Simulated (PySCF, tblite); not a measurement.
**C₆H₁₂Ge: geometry, infrared bands and NMR shifts**

What infrared bands and NMR shifts should C₆H₁₂Ge (`C=C([CH2][GeH3])C1CC1`) show?

The runs use tblite 0.8.0 and PySCF 2.14.0, with density-fitted response routines of our own; the level of theory stands in each step. All values are computed, except where a source is named. Atoms are numbered from 0 throughout.

## 1. Starting geometry

19 atoms, charge 0, multiplicity 1; geometry from: force field or distance geometry start.

Bonds of the start (Å): C0–C1 1.32, C1–C2 1.52, C2–Ge3 1.91, C1–C4 1.51, C4–C5 1.52, C5–C6 1.51, C6–C4 1.50, C0–H7 1.09, C0–H8 1.09, C2–H9 1.11, C2–H10 1.12, Ge3–H11 1.56, Ge3–H12 1.54, Ge3–H13 1.58, C4–H14 1.12, C5–H15 1.11, C5–H16 1.09, C6–H17 1.11, C6–H18 1.09.

## 2. Optimising the geometry with GFN2-xTB

Job settings and geometry (Å):

```
{"job": {"kind": "relax", "xc": "GFN2-xTB", "basis": "xTB"}, "charge": 0, "multiplicity": 1}
C     -0.451300     0.934200    -1.764100
C      0.021000     0.672600    -0.561700
C      1.532400     0.750600    -0.420600
Ge     2.342700    -0.897500     0.111400
C     -0.841700     0.303300     0.615500
C     -1.546000    -1.045300     0.617600
C     -2.329600     0.233200     0.434800
H      0.213300     1.203800    -2.583100
H     -1.511900     0.910700    -2.000400
H      1.826400     1.570500     0.271100
H      1.984300     1.027900    -1.406400
H      1.524200    -1.695600     1.169600
H      2.796100    -1.782100    -1.070800
H      3.679300    -0.497100     0.842800
H     -0.484700     0.669800     1.614400
H     -1.656100    -1.512500     1.619300
H     -1.355300    -1.644600    -0.273400
H     -2.936700     0.488800     1.332700
H     -2.816300     0.318400    -0.540900
```

Run with:

```sh
OMP_NUM_THREADS=1 python probes_run.py task.json out
```

The driver reads the jobs from task.json and runs them one after another.

**Question.** This job is followed by: GFN2-xTB harmonic vibrations, gas phase; GIAO PBE0/pcSseg-1 NMR shielding, non-relativistic, gas phase. What will the session give for the following? strongest single infrared mode (GFN2-xTB); zero-point energy (GFN2-xTB); 13C shifts against TMS (PBE0/pcSseg-1, means over atoms taken as alike); 1H shifts against TMS (PBE0/pcSseg-1, means over atoms taken as alike); 73Ge shifts against GeMe4 (PBE0/pcSseg-1); surface potential, least and greatest.

As calculated:

| quantity | value |
| --- | --- |
| strongest single infrared mode (GFN2-xTB) | 2061 cm⁻¹, 493 km/mol |
| zero-point energy (GFN2-xTB) | 95.6 kcal/mol |
| 13C shifts against TMS (PBE0/pcSseg-1, means over atoms taken as alike) | 160.9, 103.8, 27.7, 17.5, 16.0 ppm |
| 1H shifts against TMS (PBE0/pcSseg-1, means over atoms taken as alike) | 4.86, 4.26, 3.61, 2.20, 1.00, 0.93, 0.50 ppm |
| 73Ge shifts against GeMe4 (PBE0/pcSseg-1) | -227 ppm |
| surface potential, least and greatest | -0.75 V and 0.78 V |

Over 132 steps the energy fell by 0.512 eV; of the close pairs, Ge3–H13 changed most, 1.575 to 1.498 Å. All 51 modes are real, so the xTB geometry is a minimum. The strongest single mode, at 2061 cm⁻¹, moves mainly H11 and H13. GFN2-xTB is a fitted tight-binding method: band positions and strengths are rough. Its intensities can rank the bands wrongly. C1 (fully substituted alkene carbon) lies farthest downfield among carbon, at 160.9 ppm; the olefinic region. At PBE0/pcSseg-1: The widest tensor belongs to C1: span 250 ppm, with a paramagnetic part of -233 ppm. Spin-orbit coupling is left out, which matters for shieldings and couplings at and beside the heavy atoms.

Wall time with 19 atoms in the input: PBE0/pcSseg-1 NMR shielding in PySCF, 2.2 min, on one thread of Intel Xeon at 2.5 GHz. Time covers all that its run computed. The hosts were shared with other jobs, which can slow a run.
